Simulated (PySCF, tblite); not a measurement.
# C5H15AsGe: geometry, infrared bands and NMR shifts

Wanted: the infrared bands and NMR shifts of C5H15AsGe (`CC[CH2][GeH2][As](C)C`), by calculation.

Programs: tblite 0.8.0 and PySCF 2.14.0, with density-fitted response routines of our own. Each step states its level of theory. These are calculated values for one molecule in the gas phase, unless marked as measured. Atoms are numbered from 0 throughout.

## Step 1: Starting geometry

22 atoms, charge 0, multiplicity 1; geometry from: force field or distance geometry start.

Bonds of the start (Å): C0–C1 1.53, C1–C2 1.51, C2–Ge3 1.95, Ge3–As4 2.41, As4–C5 1.98, As4–C6 1.98, C0–H7 1.12, C0–H8 1.11, C0–H9 1.11, C1–H10 1.12, C1–H11 1.12, C2–H12 1.10, C2–H13 1.12, Ge3–H14 1.55, Ge3–H15 1.53, C5–H16 1.11, C5–H17 1.11, C5–H18 1.10, C6–H19 1.11, C6–H20 1.10, C6–H21 1.11.

## Step 2: Relaxing the molecule with GFN2-xTB

What the job is given:

```
{"job": {"kind": "relax", "xc": "GFN2-xTB", "basis": "xTB"}, "charge": 0, "multiplicity": 1}
C      3.452300     0.686700    -0.173100
C      2.181400    -0.126800     0.086100
C      1.201400    -0.012700    -1.055000
Ge    -0.400600    -1.067900    -0.709000
As    -1.448500    -0.308600     1.327700
C     -3.194800    -1.106200     0.848600
C     -1.899200     1.453700     0.542200
H      3.191800     1.768600    -0.283500
H      3.953700     0.328700    -1.093700
H      4.141900     0.581700     0.685600
H      2.468900    -1.198900     0.229100
H      1.710600     0.227000     1.036800
H      1.649300    -0.370200    -1.991100
H      0.890300     1.049900    -1.191700
H     -0.007600    -2.556800    -0.540800
H     -1.388400    -0.923000    -1.874300
H     -3.131800    -2.203000     0.979300
H     -3.972500    -0.707500     1.527300
H     -3.460300    -0.868200    -0.193100
H     -2.640100     1.957400     1.200000
H     -2.324300     1.340200    -0.469600
H     -0.983900     2.075300     0.493600
```

Command:

```bash
$ OMP_NUM_THREADS=1 python probes_run.py task.json out
```

The driver reads the jobs from task.json and runs them one after another.

Standard output:

```text
step      E/eV     max force
  0    -615.83416    0.969
  1    -615.91752    0.572
  2    -615.95825    0.356
  3    -615.96971    0.264
  4    -615.98087    0.217
  5    -615.98832    0.196
  6    -615.99720    0.239
  7    -616.00322    0.215
  8    -616.00762    0.161
  9    -616.01058    0.178
 10    -616.01275    0.134
 11    -616.01429    0.083
 12    -616.01552    0.098
 13    -616.01668    0.079
 14    -616.01786    0.089
 15    -616.01897    0.072
 16    -616.01996    0.082
 17    -616.02083    0.079
 18    -616.02161    0.085
 19    -616.02230    0.084
 20    -616.02294    0.070
 21    -616.02354    0.062
 22    -616.02408    0.062
 23    -616.02455    0.068
 24    -616.02492    0.051
 25    -616.02520    0.037
 26    -616.02542    0.036
 27    -616.02564    0.042
 28    -616.02590    0.051
 29    -616.02618    0.045
 30    -616.02639    0.031
 31    -616.02653    0.030
 32    -616.02664    0.034
 33    -616.02676    0.031
 34    -616.02687    0.024
 35    -616.02697    0.023
 36    -616.02705    0.024
 37    -616.02714    0.033
 38    -616.02723    0.036
 39    -616.02732    0.030
 40    -616.02738    0.020
 41    -616.02743    0.019
 42    -616.02749    0.027
 43    -616.02757    0.040
 44    -616.02768    0.044
 45    -616.02782    0.036
 46    -616.02794    0.021
 47    -616.02804    0.021
 48    -616.02814    0.032
 49    -616.02823    0.031
 50    -616.02831    0.020
 51    -616.02836    0.016
 52    -616.02839    0.015
 53    -616.02843    0.021
 54    -616.02849    0.023
 55    -616.02855    0.024
 56    -616.02860    0.016
 57    -616.02864    0.017
 58    -616.02869    0.018
 59    -616.02875    0.020
 60    -616.02882    0.023
 61    -616.02889    0.019
 62    -616.02897    0.021
 63    -616.02905    0.023
 64    -616.02918    0.029
 65    -616.02935    0.032
 66    -616.02954    0.030
 67    -616.02975    0.029
 68    -616.02995    0.028
 69    -616.03011    0.025
 70    -616.03024    0.026
 71    -616.03033    0.023
 72    -616.03041    0.023
 73    -616.03049    0.018
 74    -616.03056    0.020
 75    -616.03062    0.019
 76    -616.03066    0.014
 77    -616.03069    0.012
 78    -616.03072    0.011
 79    -616.03074    0.013
 80    -616.03078    0.014
 81    -616.03082    0.016
 82    -616.03085    0.014
 83    -616.03088    0.014
 84    -616.03091    0.016
 85    -616.03095    0.017
 86    -616.03099    0.015
 87    -616.03103    0.014
 88    -616.03106    0.014
 89    -616.03111    0.015
 90    -616.03116    0.022
 91    -616.03121    0.024
 92    -616.03125    0.017
 93    -616.03130    0.016
 94    -616.03135    0.016
 95    -616.03142    0.021
 96    -616.03147    0.020
 97    -616.03151    0.014
 98    -616.03154    0.014
 99    -616.03157    0.016
100    -616.03160    0.020
101    -616.03164    0.016
102    -616.03167    0.012
103    -616.03170    0.013
104    -616.03174    0.021
105    -616.03178    0.024
106    -616.03181    0.014
107    -616.03183    0.014
108    -616.03185    0.012
109    -616.03187    0.016
110    -616.03190    0.014
111    -616.03192    0.009
```

Relaxation path: (not every step is listed)

| step | energy from step 0 (eV) | largest force (eV/Å) |
| --- | --- | --- |
| 0 | 0.0000 | 0.9689 |
| 1 | -0.0834 | 0.5719 |
| 2 | -0.1241 | 0.3558 |
| 3 | -0.1355 | 0.2641 |
| 4 | -0.1467 | 0.2172 |
| 5 | -0.1542 | 0.1958 |
| 6 | -0.1630 | 0.2390 |
| 7 | -0.1691 | 0.2146 |
| 8 | -0.1735 | 0.1613 |
| 17 | -0.1867 | 0.0793 |
| 26 | -0.1913 | 0.0356 |
| 35 | -0.1928 | 0.0228 |
| 44 | -0.1935 | 0.0444 |
| 53 | -0.1943 | 0.0212 |
| 62 | -0.1948 | 0.0206 |
| 71 | -0.1962 | 0.0227 |
| 80 | -0.1966 | 0.0142 |
| 89 | -0.1970 | 0.0153 |
| 98 | -0.1974 | 0.0144 |
| 106 | -0.1976 | 0.0137 |
| 107 | -0.1977 | 0.0138 |
| 108 | -0.1977 | 0.0124 |
| 109 | -0.1977 | 0.0164 |
| 110 | -0.1977 | 0.0136 |
| 111 | -0.1978 | 0.0088 |

Close pairs (by a distance rule), those that changed most:

| bond | before (Å) | after (Å) | change (Å) |
| --- | --- | --- | --- |
| C2–Ge3 | 1.949 | 1.989 | +0.040 |
| C0–H7 | 1.118 | 1.089 | -0.030 |
| Ge3–H14 | 1.549 | 1.522 | -0.027 |
| C1–H10 | 1.119 | 1.094 | -0.025 |
| C2–H13 | 1.116 | 1.092 | -0.024 |
| C6–H19 | 1.111 | 1.090 | -0.021 |
| C1–H11 | 1.118 | 1.098 | -0.021 |
| C0–H8 | 1.108 | 1.088 | -0.019 |

The end geometry stands in the next job.

## Step 3: Harmonic vibrations with GFN2-xTB

What the job is given:

```
{"job": {"kind": "ir", "xc": "GFN2-xTB", "basis": "xTB"}, "charge": 0, "multiplicity": 1}
C      3.452796     0.699718    -0.119162
C      2.155626    -0.068880     0.097956
C      1.279745    -0.084987    -1.147709
Ge    -0.427374    -1.043664    -0.794802
As    -1.450018    -0.326254     1.275965
C     -3.212509    -1.148999     0.930846
C     -1.908244     1.478758     0.600299
H      3.242599     1.732789    -0.390533
H      4.030546     0.247077    -0.922837
H      4.059205     0.697908     0.784107
H      2.386249    -1.097872     0.388472
H      1.597276     0.387540     0.925652
H      1.815142    -0.558145    -1.971208
H      1.062537     0.940464    -1.453873
H     -0.118141    -2.532050    -0.861362
H     -1.324922    -0.865924    -2.021445
H     -3.151562    -2.230615     1.038122
H     -3.937962    -0.778795     1.655218
H     -3.571138    -0.917524    -0.070208
H     -2.596586     1.966585     1.290421
H     -2.379685     1.426022    -0.379668
H     -1.013989     2.096232     0.527052
```

Standard output:

```text
mode    cm-1     km/mol
  1      21.7      0.65
  2      41.0      0.11
  3      64.3      0.17
  4     101.6      0.19
  5     126.2      0.34
  6     148.2      1.91
  7     153.7      0.66
  8     155.3      0.45
  9     199.5      1.74
 10     219.2      1.00
 11     234.5      0.06
 12     243.2      2.37
 13     306.0      4.07
 14     342.6     26.79
 15     560.1     35.97
 16     566.7     38.43
 17     571.2      9.15
 18     609.3    163.55
 19     657.9    256.58
 20     739.4    129.02
 21     768.3      2.51
 22     812.3      6.27
 23     825.8     94.52
 24     838.2     23.87
 25     856.4    147.59
 26     861.7    196.42
 27     943.8      0.79
 28     996.4     41.09
 29    1075.2     10.61
 30    1111.7     14.39
 31    1209.7      1.78
 32    1221.2      0.88
 33    1279.9      0.13
 34    1309.1      0.17
 35    1319.6      2.49
 36    1343.3      1.94
 37    1415.2      1.09
 38    1455.2      0.14
 39    1462.4      2.24
 40    1464.3      3.90
 41    1468.7      1.92
 42    1472.0      1.19
 43    1485.0      0.52
 44    1503.2      3.32
 45    1506.0      1.40
 46    1766.5    497.20
 47    1870.9    635.71
 48    2895.7     67.15
 49    2946.1     27.46
 50    2951.8     70.26
 51    2971.0     27.54
 52    2977.3      0.16
 53    2980.7     95.08
 54    2983.4     12.39
 55    2989.8     23.76
 56    2992.8     36.41
 57    2999.4     26.58
 58    3022.9     50.24
 59    3026.9     46.77
 60    3031.8     35.15
```

The strongest bands and the atoms that carry them (share of the mass-weighted mode):

| cm⁻¹ | km/mol | atoms |
| --- | --- | --- |
| 609 | 163.6 | H14 44 %, H15 18 %, C2 16 %, H12 13 % |
| 658 | 256.6 | H15 38 %, C2 37 % |
| 739 | 129.0 | H12 20 %, H13 20 %, H10 14 %, H11 14 % |
| 856 | 147.6 | H15 23 %, H14 23 %, H16 11 %, H20 11 % |
| 862 | 196.4 | H14 24 %, H15 23 %, H21 12 %, H16 10 % |
| 1766 | 497.2 | H15 81 %, H14 18 % |
| 1871 | 635.7 | H14 80 %, H15 18 % |
| 2981 | 95.1 | H17 48 %, H19 34 % |

## Step 4: NMR shieldings: PBE0/pcSseg-1

The job, as its differences from that of step 3:

```diff
@@ -1,2 +1,2 @@
-{"job": {"kind": "ir", "xc": "GFN2-xTB", "basis": "xTB"}, "charge": 0, "multiplicity": 1}
+{"job": {"kind": "nmr", "xc": "PBE0", "basis": "pcSseg-1"}, "charge": 0, "multiplicity": 1}
 C      3.452796     0.699718    -0.119162
```

With the program's defaults for keys left out, this is: GIAO PBE0/pcSseg-1 NMR shielding, non-relativistic, gas phase.

Standard output:

```text
coarse grid: 77728 points
cycle   1  E = -4511.0800510148  dE = -1.247e+00  |g| = 1.161e+00  |ddm| = 4.206e+00
cycle   2  E = -4511.0307160304  dE =  4.933e-02  |g| = 1.120e+00  |ddm| = 1.188e+00
cycle   3  E = -4511.1844661127  dE = -1.538e-01  |g| = 1.605e-01  |ddm| = 8.378e-01
cycle   4  E = -4511.1897718480  dE = -5.306e-03  |g| = 3.928e-02  |ddm| = 1.942e-01
cycle   5  E = -4511.1901600423  dE = -3.882e-04  |g| = 6.637e-03  |ddm| = 4.329e-02
cycle   6  E = -4511.1901696396  dE = -9.597e-06  |g| = 2.361e-03  |ddm| = 7.634e-03
final grid: 162736 points
cycle   7  E = -4511.1900817684  dE =  1.055e-06  |g| = 3.180e-03  |ddm| = 5.804e-03
cycle   8  E = -4511.1900790392  dE =  2.729e-06  |g| = 4.503e-03  |ddm| = 6.932e-03
cycle   9  E = -4511.1900844897  dE = -5.450e-06  |g| = 2.187e-04  |ddm| = 4.022e-03
cycle  10  E = -4511.1900845016  dE = -1.195e-08  |g| = 3.634e-05  |ddm| = 2.562e-04
cycle  11  E = -4511.1900845018  dE = -2.383e-10  |g| = 4.832e-06  |ddm| = 3.036e-05
converged SCF energy = -4511.1900845018

GIAO shielding tensors (ppm)
atom      isotropic    diamagn.    paramagn.     s11        s22        s33       span
  0 C      165.704     244.523     -78.819    150.815    157.844    188.453     37.639
  1 C      160.500     248.863     -88.363    151.280    158.404    171.817     20.537
  2 C      168.164     253.895     -85.731    151.407    165.453    187.633     36.227
  3 Ge    1455.466    2757.065   -1301.599   1312.258   1437.865   1616.276    304.018
  4 As    1618.451    2877.295   -1258.843   1489.333   1626.814   1739.207    249.874
  5 C      176.979     247.840     -70.861    163.363    177.032    190.542     27.179
  6 C      176.581     250.380     -73.799    164.145    175.715    189.884     25.739
  7 H       30.799      29.004       1.795     26.506     29.415     36.476      9.971
  8 H       30.742      27.814       2.928     26.483     28.652     37.092     10.609
  9 H       30.343      27.247       3.096     25.362     27.486     38.181     12.819
 10 H       30.228      32.446      -2.218     24.415     31.450     34.818     10.403
 11 H       30.220      33.809      -3.590     22.549     32.410     35.699     13.150
 12 H       30.745      33.031      -2.286     25.162     29.493     37.579     12.417
 13 H       30.767      34.528      -3.760     26.052     30.563     35.687      9.634
 14 H       27.498      31.193      -3.696     20.649     22.718     39.126     18.476
 15 H       27.635      31.310      -3.675     20.926     23.156     38.825     17.899
 16 H       30.743      29.445       1.299     24.925     27.517     39.788     14.862
 17 H       30.544      28.487       2.057     24.767     26.914     39.950     15.183
 18 H       30.623      30.338       0.285     24.661     29.278     37.929     13.269
 19 H       30.541      29.994       0.547     24.860     26.878     39.885     15.025
 20 H       30.648      31.967      -1.319     25.320     28.899     37.725     12.405
 21 H       30.687      32.292      -1.605     24.467     28.957     38.637     14.171
```

Run time: 85 s. Hardware: 1 thread of Arm Neoverse V1, shared host; peak memory 1.1 GiB.

The references, computed at this level on geometries of the same kind, shield at (ppm): 1H TMS 31.72, 13C TMS 186.9, 73Ge GeMe4 1331, 75As AsH3 1989. Their shielding less the atom's gives the shift. The references are single molecules in the gas phase. Shifts against hydride references such as AlH4− lie on their own scale. Atoms listed in one row are averaged.

| atoms | environment | σ (ppm) | δ (ppm) |
| --- | --- | --- | --- |
| C1 | sp3 CH2 | 160.5 | 26.4 |
| C0 | methyl carbon | 165.7 | 21.2 |
| C2 | sp3 CH2 bonded to Ge | 168.2 | 18.8 |
| C5, C6 | methyl carbon bonded to As | 176.8 | 10.1 |
| H14, H15 | hydrogen on a germanium bonded to C, As | 27.57 | 4.15 |
| H10, H11 | hydrogen on an sp3 CH2 | 30.22 | 1.49 |
| H7, H8, H9 | hydrogen on a methyl carbon | 30.63 | 1.09 |
| H16, H17, H18, H19, H20, H21 | hydrogen on a methyl carbon bonded to As | 30.63 | 1.09 |
| H12, H13 | hydrogen on an sp3 CH2 bonded to Ge | 30.76 | 0.96 |
| Ge3 | germanium bonded to C, As, 2 H | 1455 | -125 |
| As4 | arsenic bonded to 2 C, Ge | 1618 | 370 |

The run also stored atomic charges by several schemes (e):

| atoms | Mulliken | IAO | Hirshfeld | ESP fit |
| --- | --- | --- | --- | --- |
| C0 | -0.24 | -0.41 | -0.12 | -0.31 |
| C1 | -0.30 | -0.24 | -0.07 | 0.45 |
| C2 | -0.49 | -0.48 | -0.15 | -0.24 |
| Ge3 | 0.32 | 0.39 | 0.25 | 0.28 |
| As4 | -0.16 | 0.28 | 0.13 | -0.21 |
| C5, C6 | -0.41 | -0.60 | -0.18 | -0.14 |

Mayer bond orders: C0–C1 1.06, C1–C2 1.01, C2–Ge3 0.94, Ge3–As4 0.94, As4–C5 1.02, As4–C6 1.00.

Orbitals, density, ELF and potential are computed afterwards from the orbital file.

Frontier orbitals at PBE0/pcSseg-1, with the share of their density that lies nearest to each atom:

| orbital | energy (eV) | lies on |
| --- | --- | --- |
| HOMO | -6.65 | As4 60 %; Ge3 11 % |
| LUMO | 0.33 | As4 26 %; Ge3 11 %; H11, H14 about 8 % each |

ELF in a plane through or near 7 of the atoms.

Ten even steps from '0' (0.00) to '9' (1.00):
```
0000000000000000000000000000
0000000000000000000000000000
0000000000000000000000000000
0000000000000001004510000000
0000000000000299339981000000
0000016720000799869992000000
0000069980000299637840000000
0000179980000025535300000000
0000039950000001574100000000
0001677543532123331134100000
0004999625866524641499610000
0003999203658264340499820000
0000794002456156230188510000
0000000001212311310001000000
0000000000003999510000000000
0000000000006999710000000000
0000000000004899400000000000
0000000000000243000000000000
0000000000000000000000000000
0000000000000000000000000000
```
The map spans 13.7 Å across and 10.5 Å up, centred on the molecule. Atoms in the plane (x, y in Å): Ge3 (0.4, -1.2), C6 (1.8, 1.7), H7 (-3.5, 1.3), H8 (-4.1, -0.3), H18 (3.6, -0.7), H19 (2.5, 2.5), H21 (0.8, 2.2).

log10 of the density (e/Å³) in the same plane.

Ten even steps from '0' (-4.0) to '9' (2.1):
```
0000000000000000000000000000
0000000000000000000000000000
0000000000000011222210000000
0000000000000123333321000000
0000011110001244455542100000
0000123332112356666643100000
0001345543222356786643100000
0012346654333345676543221000
0012456654444345565543321000
0023456655655445555555432100
0023566556666566555566542100
0013455445666688654566542100
0012344345556699654455432100
0001122234445566543344321000
0000001122334566442222210000
0000000001224555432111000000
0000000000123344321000000000
0000000000012232210000000000
0000000000000111000000000000
0000000000000000000000000000
```
The map spans 13.7 Å across and 10.5 Å up, centred on the molecule. Atoms in the plane (x, y in Å): Ge3 (0.4, -1.2), C6 (1.8, 1.7), H7 (-3.5, 1.3), H8 (-4.1, -0.3), H18 (3.6, -0.7), H19 (2.5, 2.5), H21 (0.8, 2.2).

On the surface of density 0.002 e/bohr³ the electrostatic potential runs from -0.84 V near As4 to 0.73 V near H21.

## Step 5: Results

```
                                                               quantity                             value
                              strongest single infrared mode (GFN2-xTB)             1871 cm⁻¹, 636 km/mol
                                           zero-point energy (GFN2-xTB)                    112.2 kcal/mol
13C shifts against TMS (PBE0/pcSseg-1, means over atoms taken as alike)        26.4, 21.2, 18.8, 10.1 ppm
 1H shifts against TMS (PBE0/pcSseg-1, means over atoms taken as alike)  4.15, 1.49, 1.09, 1.09, 0.96 ppm
                              73Ge shifts against GeMe4 (PBE0/pcSseg-1)                          -125 ppm
                               75As shifts against AsH3 (PBE0/pcSseg-1)                           370 ppm
                                  surface potential, least and greatest                -0.84 V and 0.73 V
```

What this shows: Relaxing lowered the energy by 0.198 eV in 111 steps; the close pair that moved most is C2–Ge3, from 1.949 to 1.989 Å. All 60 modes are real, so the xTB geometry is a minimum. The strongest single mode, at 1871 cm⁻¹, moves mainly H14. Unscaled tight-binding wavenumbers are off by several per cent, some by more. Its intensities can rank the bands wrongly. At PBE0/pcSseg-1: Shielding is most anisotropic at Ge3 (span 304 ppm, paramagnetic term -1302 ppm). Spin-orbit coupling is left out, which matters for shieldings and couplings at and beside the heavy atoms.
